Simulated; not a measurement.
# Sr3Ru2O7 (I4/mmm): from the first guess to the electronic structure, part 3 of 4

What volume does Sr3Ru2O7 (I4/mmm) take, and is it a metal or an insulator at this level? The pressure is brought towards zero step by step, and the electronic structure follows.

DFT r²SCAN, scalar-relativistic, plane waves, PAW (the target; the first runs use scalar-relativistic PBE). The steps go on from the part before.

**4. Volume 13.122 Å³/atom, shape and atoms relaxed**

input.yaml reads:

```yaml
crystal:
  lattice:
    - [-1.9687175357, 1.9687175357, 10.1570290139]
    - [1.9687175357, -1.9687175357, 10.1570290139]
    - [1.9687175357, 1.9687175357, -10.1570290139]
  atoms:
    - { symbol: Sr, position: [0.5, 0.5, 0.0] }
    - { symbol: Sr, position: [0.3163519124, 0.3163519124, 0.0] }
    - { symbol: Sr, position: [0.6836480876, 0.6836480876, 0.0] }
    - { symbol: Ru, position: [0.0972623267, 0.0972623267, 0.0], spin: 1.25 }
    - { symbol: Ru, position: [0.9027376733, 0.9027376733, 0.0], spin: 1.25 }
    - { symbol: O, position: [0.0, 0.0, 0.0] }
    - { symbol: O, position: [0.1949888853, 0.1949888853, 0.0] }
    - { symbol: O, position: [0.8050111147, 0.8050111147, 0.0] }
    - { symbol: O, position: [0.5963550256, 0.0963550256, 0.5] }
    - { symbol: O, position: [0.0963550256, 0.5963550256, 0.5] }
    - { symbol: O, position: [0.4036449744, 0.9036449744, 0.5] }
    - { symbol: O, position: [0.9036449744, 0.4036449744, 0.5] }
basis:
  ecutwfc: 500
  ecutrho_ratio: 4
kpoints:
  mp_grid: { grid: [8, 8, 8] }
hamiltonian:
  xc: r2scan
scf:
  occupations: { method: gaussian, width: 0.05 }
output:
  forces: true
  stress: true
  eigenvalues: true
  populations: true
magnetization:
  spin_polarized: true
relax:
  f_tol: 0.01
  max_steps: 40
  cell: { stress_tol: 0.1, fix: [volume] }
```

The run is started by

```console
dft run input.yaml --threads 4 --pin off --max-ram 10240MiB --backend cpu --events-out ev --progress --plain --runs-dir out
```

What it wrote:

```text
Warning: RAYON_NUM_THREADS=4 ignored (pool sized by the plan → 4); use --threads N
basis.fft_grid_basis auto: the FFT boxes are laid along the combinations [[1, 0, 1], [0, 1, 1], [0, 0, 1]] of the cell's own vectors, 3.937, 3.937 and 10.532 Å long. The dense box has 30×30×80 points. Along the cell's own vectors, as sized, it would have 80×80×80, 7.11 times as many. Of the 16 symmetry operations that the crystal satisfies within crystal.symmetry.tolerance (time reversal apart; of a slab, those that keep its plane) the dense box along the cell's own vectors carries 16, and the one as laid loses 12 of those. basis.fft_grid_basis: typed keeps the cell's own vectors: state it where this run's energies or levels are differenced outside the engine with another run's, or held beside a run that keeps those vectors.
Engine: dft, aarch64-unknown-linux-gnu
Pseudopotentials: kind: paw
Pseudopotential: Sr, paw, valence charge 10, recommended cutoff 500 eV (meta_gga), Sr.paw
Pseudopotential: Ru, paw, valence charge 16, recommended cutoff 500 eV (meta_gga), Ru.paw
Pseudopotential: O, paw, valence charge 6, recommended cutoff 500 eV (meta_gga), O.paw
Functional definition: r2SCAN
  parameter k0 = 0.174
  parameter k1 = 0.065
  parameter a1 = 4.9479
  exchange = r2scan_x(k0 = k0, k1 = k1, a1 = a1)
  correlation = r2scan_c
Crystal: 12 atoms, lattice volume = 157.468 Å³
Basis set: ecut = 500 eV, 3981 PW (Γ), FFT grids on a1+a3, a2+a3, a3, exchange–correlation on 120×120×320 points (64 copies of the dense FFT grid, shifted against one another)
Bands: 66, of which v1, the nominal top of the filled ones, is band 52 counted from 1 (51 counted from 0)
Symmetry: 16 space group operations
Space group: I4/mmm (ITA 139), of the structure as read, at distance tolerance 5.4e-5 Å
Magnetic group: BNS 139.531 (UNI 1191), of the structure as read, at distance tolerance 5.4e-5 Å
k-points: 59 of 512
Non-local potential: Sr, projectors of the file, l = 0: 3, l = 1: 2, l = 2: 2
Non-local potential: Ru, projectors of the file, l = 0: 3, l = 1: 2, l = 2: 2, l = 3: 1
Non-local potential: O, projectors of the file, l = 0: 2, l = 1: 2, l = 2: 1
PAW form: soft (Blöchl's): semilocal exchange-correlation on the pseudo side does not see the compensation charge
PAW frozen core: Sr, regenerated for the run's functional (the file was generated under x = pbe(κ = 0.804, μ = 0.2195149727645171), c = pbe(β = 0.06672455060314922))
PAW frozen core: Ru, regenerated for the run's functional (the file was generated under x = pbe(κ = 0.804, μ = 0.2195149727645171), c = pbe(β = 0.06672455060314922))
PAW frozen core: O, regenerated for the run's functional (the file was generated under x = pbe(κ = 0.804, μ = 0.2195149727645171), c = pbe(β = 0.06672455060314922))
PAW one-centre angular grid: Sr, 302 points (default); XC on 160 Gauss nodes
PAW one-centre angular grid: Ru, 590 points (default); XC on 160 Gauss nodes
PAW one-centre angular grid: O, 302 points (default); XC on 160 Gauss nodes
Initial density: superposition of atomic densities (chi_scale 0.1, normalization cell, long waves 1 % of neutral atoms (reshape's long-wave potential 1.01 eV rms, cloud 2.61 Å wide))
Starting moments: Σ|m| = 2.5 μB on 2 of 12 sites
Initial wavefunctions: pseudopotential atomic-orbital guess
Functional: x = r2scan, c = r2scan; τ floored in thin density (d = 2e-4 eV/Å³)
SCF iter   1: F=—  HF=-26439.938473 eV  |F-HF|=—  |Δ(HF+E_count)|=         —  Δρ=5.35e-2 (↑5.35e-2 ↓5.16e-2)  dr2=4.48e1  dr2_τ=4.02e-1  dr2_m=2.45e-1  M=3.015 μB ∫|m|=3.068 μB  β_m=1.00  ethr=3.10e-3  ⟨swp⟩=10.8  Hψ=40517  notcnv=0  defer=24
Mixer restart at iter 1: flushing history
preconditioner: auto → Kerker (q_TF=auto, 2.546 Å⁻¹)  [metal: Δε(μ)=0.004 eV  Ē_g=13.774 eV  σ=0.050 eV  W_gap=0.05  n_scr=44 (ndim 8)  ℏωp=26.8 eV  f_vac=0.000  D(μ)=5.58/eV (n_scr^D=44)]
spin=Collinear: Kerker preconditioning applied to the charge; magnetization (m = ρ↑ − ρ↓) channel mixes plain (no charge-response kernel on spin).
SCF iter   2: F=—  HF=-26438.817052 eV  |F-HF|=—  |Δ(HF+E_count)|=    1.12e0  Δρ=3.74e-2 (↑3.36e-2 ↓3.74e-2)  dr2=2.15e1  dr2_τ=5.35e-2  dr2_m=1.02e-1  M=3.644 μB ∫|m|=3.677 μB  β_m=1.00  ethr=3.10e-3  ⟨swp⟩=2.5  Hψ=15904  notcnv=0  defer=781  κ⁻¹=1.0e0(r=1)
SCF iter   3: F=—  HF=-26436.140727 eV  |F-HF|=—  |Δ(HF+E_count)|=    2.68e0  Δρ=1.74e-2 (↑1.53e-2 ↓1.74e-2)  dr2=5.78e0  dr2_τ=1.76e-2  dr2_m=6.57e-2  M=4.050 μB ∫|m|=4.174 μB  β_m=1.00  ethr=3.10e-3  ⟨swp⟩=3.5  Hψ=16827  notcnv=0  defer=880  κ⁻¹=6.2e-2(r=2)
SCF iter   4: F=—  HF=-26435.636701 eV  |F-HF|=—  |Δ(HF+E_count)|=   5.04e-1  Δρ=1.47e-2 (↑1.18e-2 ↓1.47e-2)  dr2=3.31e0  dr2_τ=1.15e-2  dr2_m=3.82e-2  M=4.062 μB ∫|m|=4.204 μB  β_m=0.63  ethr=3.10e-3  ⟨swp⟩=2.8  Hψ=10076  notcnv=0  defer=883  κ⁻¹=8.9e-3(r=3)
SCF iter   5: F=—  HF=-26435.448513 eV  |F-HF|=—  |Δ(HF+E_count)|=   1.88e-1  Δρ=1.18e-2 (↑1.18e-2 ↓7.92e-3)  dr2=1.46e0  dr2_τ=4.91e-3  dr2_m=3.87e-2  M=4.063 μB ∫|m|=4.194 μB  β_m=1.00  ethr=3.10e-3  ⟨swp⟩=2.7  Hψ=11352  notcnv=0  defer=883  κ⁻¹=1.4e-3(r=4)
SCF iter   6: F=—  HF=-26435.488331 eV  |F-HF|=—  |Δ(HF+E_count)|=   3.98e-2  Δρ=7.59e-3 (↑7.59e-3 ↓4.49e-3)  dr2=6.22e-1  dr2_τ=8.12e-3  dr2_m=3.00e-2  M=4.063 μB ∫|m|=4.213 μB  β_m=1.00  ethr=1.40e-3  ⟨swp⟩=2.5  Hψ=15092  notcnv=0  defer=880  κ⁻¹=8.5e-4(r=5)
SCF iter   7: F=—  HF=-26435.430388 eV  |F-HF|=—  |Δ(HF+E_count)|=         —  Δρ=6.33e-3 (↑6.33e-3 ↓4.14e-3)  dr2=3.60e-1  dr2_τ=3.65e-3  dr2_m=1.30e-2  M=4.063 μB ∫|m|=4.217 μB  β_m=1.00  ethr=5.98e-4  ⟨swp⟩=2.1  Hψ=8401  notcnv=0  defer=880
Mixer restart at iter 7: flushing history
SCF iter   8: F=—  HF=-26435.440853 eV  |F-HF|=—  |Δ(HF+E_count)|=   1.05e-2  Δρ=3.21e-3 (↑3.15e-3 ↓3.21e-3)  dr2=2.94e-1  dr2_τ=6.66e-4  dr2_m=2.04e-4  M=4.063 μB ∫|m|=4.202 μB  β_m=1.00  ethr=3.46e-4  ⟨swp⟩=2.0  Hψ=8436  notcnv=0  defer=880  κ⁻¹=1.0e0(r=1)
SCF iter   9: F=—  HF=-26435.429719 eV  |F-HF|=—  |Δ(HF+E_count)|=         —  Δρ=1.65e-3 (↑1.57e-3 ↓1.65e-3)  dr2=2.05e-1  dr2_τ=1.45e-4  dr2_m=9.88e-5  M=4.063 μB ∫|m|=4.196 μB  β_m=1.00  ethr=2.83e-4  ⟨swp⟩=2.1  Hψ=8906  notcnv=0  defer=893
Mixer restart at iter 9: flushing history
SCF iter  10: F=—  HF=-26435.425039 eV  |F-HF|=—  |Δ(HF+E_count)|=   4.68e-3  Δρ=1.41e-3 (↑1.40e-3 ↓1.41e-3)  dr2=1.79e-1  dr2_τ=1.04e-4  dr2_m=1.55e-5  M=4.063 μB ∫|m|=4.197 μB  β_m=1.00  ethr=1.97e-4  ⟨swp⟩=1.0  Hψ=8228  notcnv=0  defer=893  κ⁻¹=1.0e0(r=1)
SCF iter  11: F=—  HF=-26435.388686 eV  |F-HF|=—  |Δ(HF+E_count)|=   3.64e-2  Δρ=1.53e-3 (↑1.50e-3 ↓1.53e-3)  dr2=1.81e-2  dr2_τ=4.14e-4  dr2_m=1.53e-4  M=4.063 μB ∫|m|=4.197 μB  β_m=1.00  ethr=1.72e-4  ⟨swp⟩=2.6  Hψ=11210  notcnv=0  defer=907  κ⁻¹=8.4e-4(r=2)
SCF iter  12: F=—  HF=-26435.385184 eV  |F-HF|=—  |Δ(HF+E_count)|=   3.50e-3  Δρ=1.12e-3 (↑1.08e-3 ↓1.12e-3)  dr2=6.30e-3  dr2_τ=1.11e-4  dr2_m=4.89e-6  M=4.063 μB ∫|m|=4.194 μB  β_m=1.00  ethr=1.74e-5  ⟨swp⟩=2.4  Hψ=13149  notcnv=0  defer=879  κ⁻¹=4.9e-4(r=3)
SCF iter  13: F=—  HF=-26435.386892 eV  |F-HF|=—  |Δ(HF+E_count)|=   1.71e-3  Δρ=5.64e-4 (↑4.98e-4 ↓5.64e-4)  dr2=1.81e-3  dr2_τ=3.87e-5  dr2_m=7.86e-6  M=4.063 μB ∫|m|=4.194 μB  β_m=1.00  ethr=6.05e-6  ⟨swp⟩=2.2  Hψ=13917  notcnv=0  defer=879  κ⁻¹=4.9e-4(r=4)
SCF iter  14: F=—  HF=-26435.388193 eV  |F-HF|=—  |Δ(HF+E_count)|=   1.30e-3  Δρ=2.83e-4 (↑2.31e-4 ↓2.83e-4)  dr2=4.76e-4  dr2_τ=6.04e-6  dr2_m=6.14e-6  M=4.063 μB ∫|m|=4.196 μB  β_m=1.00  ethr=1.74e-6  ⟨swp⟩=2.3  Hψ=13585  notcnv=0  defer=880  κ⁻¹=3.2e-4(r=5)
SCF iter  15: F=—  HF=-26435.388256 eV  |F-HF|=—  |Δ(HF+E_count)|=   6.37e-5  Δρ=1.60e-4 (↑1.42e-4 ↓1.60e-4)  dr2=9.30e-5  dr2_τ=2.62e-6  dr2_m=8.53e-7  M=4.063 μB ∫|m|=4.196 μB  β_m=1.00  ethr=4.58e-7  ⟨swp⟩=2.0  Hψ=11808  notcnv=0  defer=880  κ⁻¹=8.9e-5(r=6)
SCF iter  16: F=—  HF=-26435.388282 eV  |F-HF|=—  |Δ(HF+E_count)|=   2.60e-5  Δρ=9.33e-5 (↑9.33e-5 ↓9.12e-5)  dr2=3.54e-5  dr2_τ=7.38e-7  dr2_m=1.24e-7  M=4.063 μB ∫|m|=4.196 μB  β_m=1.00  ethr=8.94e-8  ⟨swp⟩=1.6  Hψ=10417  notcnv=0  defer=878  κ⁻¹=4.7e-5(r=7)
SCF iter  17: F=—  HF=-26435.388297 eV  |F-HF|=—  |Δ(HF+E_count)|=   1.45e-5  Δρ=2.88e-5 (↑2.88e-5 ↓2.54e-5)  dr2=3.38e-6  dr2_τ=8.33e-8  dr2_m=1.90e-7  M=4.063 μB ∫|m|=4.196 μB  β_m=1.00  ethr=3.40e-8  ⟨swp⟩=2.5  Hψ=13653  notcnv=0  defer=878  κ⁻¹=5.4e-6(r=8)
SCF iter  18: F=—  HF=-26435.388299 eV  |F-HF|=—  |Δ(HF+E_count)|=   2.03e-6  Δρ=1.87e-5 (↑1.85e-5 ↓1.87e-5)  dr2=1.67e-6  dr2_τ=4.84e-8  dr2_m=1.13e-8  M=4.063 μB ∫|m|=4.196 μB  β_m=1.00  ethr=3.25e-9  ⟨swp⟩=2.6  Hψ=13855  notcnv=0  defer=878  κ⁻¹=2.5e-6(r=8)
SCF iter  19: F=—  HF=-26435.388301 eV  |F-HF|=—  |Δ(HF+E_count)|=   1.56e-6  Δρ=8.69e-6 (↑7.86e-6 ↓8.69e-6)  dr2=2.68e-7  dr2_τ=8.85e-9  dr2_m=2.04e-8  M=4.063 μB ∫|m|=4.196 μB  β_m=1.00  ethr=1.60e-9  ⟨swp⟩=2.0  Hψ=12538  notcnv=0  defer=878  κ⁻¹=8.5e-6(r=8)
SCF iter  20: F=—  HF=-26435.388301 eV  |F-HF|=—  |Δ(HF+E_count)|=   2.86e-7  Δρ=2.65e-6 (↑2.45e-6 ↓2.65e-6)  dr2=2.60e-8  dr2_τ=8.40e-10  dr2_m=1.90e-9  M=4.063 μB ∫|m|=4.196 μB  β_m=1.00  ethr=2.57e-10  ⟨swp⟩=2.0  Hψ=12955  notcnv=0  defer=878  κ⁻¹=7.8e-6(r=8)
SCF iter  21: F=-26435.388301 eV  HF=-26435.388301 eV  |F-HF|=2.83e-9  |Δ(HF+E_count)|=   2.40e-9  Δρ=1.59e-6 (↑1.57e-6 ↓1.59e-6)  dr2=1.22e-8  dr2_τ=2.81e-10  dr2_m=1.04e-10  M=4.063 μB ∫|m|=4.196 μB  ethr=2.50e-11  ⟨swp⟩=12.9  Hψ=39437  notcnv=0
SCF 1 converged in 21 iterations: F = -26435.388301 eV  dr2 = 1.22e-8
relax step   1: F+E_penalty+E_count = -26435.38830080 eV  Δ(F+E_penalty+E_count) = +0.000e0 eV  max|allowed force component| = 2.019e-1 eV/Å  Δτ_max = 0.0000 Å  P = +0.283 GPa  Ω = 157.468 Å³  fix = [volume]  reactions: volume +0.283 GPa  (21 SCF iters, dr2 threshold 1.00e-7 eV, accepted)
[... 17 lines left out ...]
relax step   2: F+E_penalty+E_count = -26435.39109638 eV  Δ(F+E_penalty+E_count) = -2.796e-3 eV  max|allowed force component| = 1.396e-2 eV/Å  Δτ_max = 0.0155 Å  P = +0.009 GPa  Ω = 157.468 Å³  energy of the carried Pulay correction = -1.298e-17 eV  fix = [volume]  reactions: volume +0.009 GPa  (8 SCF iters, dr2 threshold 1.20e-6 eV, accepted)
[... 13 lines left out ...]
relax step   3: F+E_penalty+E_count = -26435.39113228 eV  Δ(F+E_penalty+E_count) = -3.590e-5 eV  max|allowed force component| = 3.729e-2 eV/Å  Δτ_max = 0.0038 Å  P = +0.019 GPa  Ω = 157.468 Å³  energy of the carried Pulay correction = +7.268e-15 eV  fix = [volume]  reactions: volume +0.019 GPa  (9 SCF iters, dr2 threshold 3.46e-8 eV, accepted)
[... 11 lines left out ...]
relax step   4: F+E_penalty+E_count = -26435.39126493 eV  Δ(F+E_penalty+E_count) = -1.327e-4 eV  max|allowed force component| = 9.390e-3 eV/Å  Δτ_max = 0.0032 Å  P = +0.025 GPa  Ω = 157.468 Å³  energy of the carried Pulay correction = +7.632e-15 eV  fix = [volume]  reactions: volume +0.025 GPa  (7 SCF iters, dr2 threshold 8.69e-8 eV, accepted)
[... 19 lines left out ...]
relax step   5: F+E_penalty+E_count = -26435.39128053 eV  Δ(F+E_penalty+E_count) = -1.559e-5 eV  max|allowed force component| = 9.433e-3 eV/Å  Δτ_max = 0.0000 Å  P = +0.025 GPa  Ω = 157.468 Å³  fix = [volume]  reactions: volume +0.025 GPa  stress off target by 1.85e-2 GPa on what of the cell is left free  SCF on the basis re-selected at this cell (its energy is not comparable with the rows above)  (14 SCF iters)
basis re-selected at this cell: Δ(F+E_penalty+E_count) = -1.559e-5 eV, ΔP = +0.000 GPa vs the last step (what re-selecting the basis moved, of the pressure what is left beyond the Pulay correction that the steps carried, after the strain that the cell walked since its last selection, with what the two solves' SCF thresholds leave and, on support functions, any second-order correction that the steps lacked; it is no measure of the basis error at this ecutwfc). This SCF's stress stands 1.85e-2 GPa from its target on what of the cell is left free (relax.cell.stress_tol is 1.00e-1 GPa) and its largest allowed force component is 9.43e-3 eV/Å (relax.f_tol is 1.00e-2 eV/Å): within both
an SCF from antiferromagnetic starting moments (0.00, 0.00, 0.00, -1.44, 1.44, 0.00, 0.00, 0.00, 0.00, 0.00, 0.00, 0.00 Bohr magnetons, atom by atom) was not made, so that it is not known whether that order lies lower: the deck asks for what bars it, or types moments that do (magnetization.spin_polarized, in the input reference, names some of the keys), or the run goes by scf.lower_state_search: light, the default, which as a rule tries one only behind a close that has lost an order of both signs, or on which an open d or half-filled 4f shell of a PAW file has lost a moment that was set nearer to Hund's than to what is left; or, under a Hubbard U, one that names an f shell that the input leaves bare beside given moments, or a larger moment for a shell of low spin that is given one. standard, with a start from the atoms, tries one behind each close (in a relaxation, ahead of its steps or at their end). To set out from that order, type those moments (crystal.atoms[].spin; where shells were raised to Hund's moment, beside crystal.symmetry.detect: false) under scf.lower_state_search: light. The bands of the close that named these starting moments, or of the one ahead of a search that led to it (under cold or Methfessel-Paxton smearing those of the Gaussian ahead of it) read a cost of +138.21 meV for the turn to them, carried on from a small turn (+138.21 by the pairs of d shells alone)
SCF converged after 14 iterations
Stability not checked: this state was not tested for a lower state beside it, because the mixer in use, unlike msr1, does not test its closes by its own steps (another_mixer; see scf.mixing.algorithm and scf.lower_state_search)
Magnetization: 4.0625 μB (54.0313 up, 49.9687 down)
Absolute magnetization: 4.2019 μB (∫|ρ↑−ρ↓|, with the PAW one-centre terms)
Spin contamination: 0.0144 ħ² per cell (⟨S²⟩ above its minimum at these occupations)
Per-site moments (μB) at R_I (Å): [(0.00408383672907185, 1.1450828567421454), (0.0009779297533312888, 1.0079405651883755), (0.0009779297533314439, 1.007940565188377), (1.1237539079898822, 0.8125580067588469), (1.1237539079898824, 0.8125580067588469), (0.2400348411444153, 0.8160518122925458), (0.0685061771736501, 0.821773704108547), (0.06850617717364965, 0.8217737041085462), (0.1600187576453967, 0.8125580067588469), (0.16001875764539636, 0.8125580067588469), (0.16001875764539647, 0.8125580067588469), (0.16001875764539641, 0.8125580067588469)]
Free energy (F): -26435.391281 eV
Harris-Foulkes:  -26435.391281 eV  (|F-HF|=1.46e-10)
Internal energy: -26435.390616 eV  (E = F + TS)
E sigma→0 (E₀):  -26435.390948 eV
Entropy (-TS):   -0.000665 eV (-0.055 meV/atom)
Fermi energy:    11.979107 eV
--- Per-component energies (eV) ---
  E_band       = -625.410335
  E_kinetic    = 2996.621961
  E_local      = -8928.557306  (includes V_loc(G=0)·N_el)
  E_nonlocal   = 1624.866193
  E_hartree    = 3107.036517
  E_xc         = -1374.935976
  E_vxc        = -1806.531936  (∫ρ·V_xc dr)
  E_paw        = -16223.696594  (= ΣΔE_a)
  E_vpaw       = -837.632145  (= ΣTr[D̂ρ^β])
  E_aug_tail   = 0.007620  (compensation charges beyond the density's cutoff)
  E_vtau       = 111.743166  (kinetic-family band-sum trace: ∫τ·v_τ [+ j·A + Jᵃ·Aᵃ] dr)
  E_ewald      = -7635.449424
  E_core_change = -1.283607  (= ΣΔE_core)
  E_smearing   = -0.000665  (= −TS)
  E_closure    = -0.000000  (closes the sum)
  Σ components = -26435.391281   (vs F -26435.391281, Δ=0.00e0)
--- Forces (eV/Å), atoms counted from 1 ---
  atom   1  Sr    -0.00000000     0.00000000     0.00000000
  atom   2  Sr     0.00000000     0.00000000    -0.00033633
  atom   3  Sr    -0.00000000     0.00000000     0.00033633
  atom   4  Ru    -0.00000000    -0.00000000    -0.00943294
  atom   5  Ru     0.00000000    -0.00000000     0.00943294
  atom   6  O      0.00000000     0.00000000    -0.00000000
  atom   7  O      0.00000000     0.00000000     0.00877486
  atom   8  O      0.00000000     0.00000000    -0.00877486
  atom   9  O     -0.00000000     0.00000000     0.00058457
  atom  10  O     -0.00000000     0.00000000     0.00058457
  atom  11  O     -0.00000000     0.00000000    -0.00058457
  atom  12  O     -0.00000000    -0.00000000    -0.00058457
  max |Σ_I F_I| component: 3.31e-18 eV/Å
--- Stress (GPa, compression-positive) ---
        0.015461      -0.000000      -0.000000
       -0.000000       0.015461       0.000000
        0.000000      -0.000000       0.043229
  P = ⅓ Tr σ = 0.0247 GPa (0.247 kbar)
--- Band table (eV; the first three rows and the last of 118) ---
  k-point 0 ↑: bands = ["-65.2098", "-65.2097", "-34.4837", "-34.4837", "-34.4832", "-34.4832", "-34.4353", "-34.4255", "-23.9411", "-23.6190", "-23.5743", "-9.2090", "-9.1052", "-8.3229", "-8.3073", "-8.1638", "-7.2225", "-7.0730", "-5.2962", "-5.2962", "-5.1733", "-5.0515", "-5.0515", "-4.9303", "-4.9303", "-4.6888", "-4.5871", "4.7406", "6.1545", "6.1545", "6.4923", "6.4923", "6.7296", "6.7296", "6.7508", "6.9247", "7.3833", "7.3833", "7.3903", "7.5575", "7.8783", "8.1326", "8.1642", "8.3422", "8.3422", "8.4182", "8.4182", "9.0208", "9.0208", "9.1086", "9.8317", "9.8317", "10.8404", "10.8404", "11.6909", "11.6946", "12.8873", "14.4774", "15.3474", "15.4195", "16.2426", "16.3506", "17.4869", "17.6152", "17.8320", "18.4581"]
[... 3 lines left out ...]
--- Relaxed structure (4 steps of the walk, 4 accepted, 1 SCFs on fresh bases) ---
  F+E_penalty+E_count = -26435.39128053 eV   max|allowed force component| = 9.433e-3 eV/Å   (the final SCF, on the basis selected at the relaxed cell)
  cell:  # Å, volume = 157.4684 Å³
    - [-1.9697119831798833, 1.9697119831798833, 10.146775654786834]
    - [1.9697119831798833, -1.9697119831798833, 10.146775654786834]
    - [1.9697119831798833, 1.9697119831798833, -10.146775654786834]
  atoms:
    - { symbol: Sr, position: [0.5, 0.5, -1.4422372273712984e-35] }
    - { symbol: Sr, position: [0.31605992868212196, 0.31605992868212196, 3.3905199502482076e-35] }
    - { symbol: Sr, position: [0.6839400713178782, 0.6839400713178782, 3.354814110592405e-35] }
    - { symbol: Ru, position: [0.09748453553352308, 0.09748453553352308, 4.1089486791245707e-35] }
    - { symbol: Ru, position: [0.902515464466477, 0.902515464466477, 4.064615910564941e-35] }
    - { symbol: O, position: [6.22673486919939e-21, 6.226734869199423e-21, 1.6515408205669125e-35] }
    - { symbol: O, position: [0.19565260115380476, 0.19565260115380476, -6.645184349436583e-35] }
    - { symbol: O, position: [0.8043473988461955, 0.8043473988461955, -4.913760474502002e-35] }
    - { symbol: O, position: [0.596388371506106, 0.09638837150610607, 0.5] }
    - { symbol: O, position: [0.09638837150610607, 0.596388371506106, 0.5] }
    - { symbol: O, position: [0.40361162849389415, 0.9036116284938941, 0.5] }
    - { symbol: O, position: [0.9036116284938941, 0.40361162849389415, 0.5] }
--- Löwdin populations: 12 sites ---
  site symbol       q [e]    m [muB]
     0     Sr      8.2650     0.0193
     1     Sr      8.2817     0.0100
     2     Sr      8.2817     0.0100
     3     Ru     14.7163     1.3382
     4     Ru     14.7163     1.3382
     5      O      6.8874     0.3020
     6      O      7.0943     0.0896
     7      O      7.0943     0.0896
     8      O      6.9193     0.2035
     9      O      6.9193     0.2035
    10      O      6.9193     0.2035
    11      O      6.9193     0.2035
  spilling = 0.009480 (of n_electrons = 104.000000)
```

Wall time 9 min (4 threads of Arm Neoverse N1, shared host); peak memory 1.6 GiB.

Step by step:

```
step  energy from step 1 (meV/atom)  largest force component (eV/Å)  pressure (GPa)  volume (Å³/atom)
   1                            0.0                           0.202            0.28            13.122
   2                           -0.2                           0.014            0.01            13.122
   3                           -0.2                           0.037            0.02            13.122
   4                           -0.2                           0.009            0.02            13.122
   5                           -0.2                           0.009            0.02            13.122
```

Step 1 is the start. Step 5 repeats the geometry before it on a plane-wave basis chosen anew for the final cell, which leaves the energy as it was. The run keeps the 16 symmetry operations that it found, so it can't reach a distortion that breaks them.

In short: volume 13.122 Å³/atom, pressure 0.02 GPa, metallic, moments in the atoms' spheres Ru 1.12; O 0.24, 0.07, 0.16 μB.

**5. The way to zero pressure**

```
step   level   mesh       relaxed  volume (Å³/atom)  pressure (GPa)
   2     PBE  8×8×8           all            13.417           -0.05
   3  r²SCAN  8×8×8  shape, atoms            13.417           -3.29
   4  r²SCAN  8×8×8  shape, atoms            13.122            0.02
```

The cell before and after:

| cell as typed | before | after | change |
| --- | --- | --- | --- |
| a (Å) | 10.739 | 10.522 | -2.0 % |
| b (Å) | 10.739 | 10.522 | -2.0 % |
| c (Å) | 10.739 | 10.522 | -2.0 % |
| α (°) | 159.24 | 158.42 | -0.82° |
| β (°) | 159.24 | 158.42 | -0.82° |
| γ (°) | 29.52 | 30.70 | +1.18° |
| volume (Å³/atom) | 12.961 | 13.122 | +1.2 % |
| shortest distance (Å) | 1.935 | 1.970 | +1.8 % |
| space group | I4/mmm | I4/mmm | same |

(Part 3 of 4 ends here.)
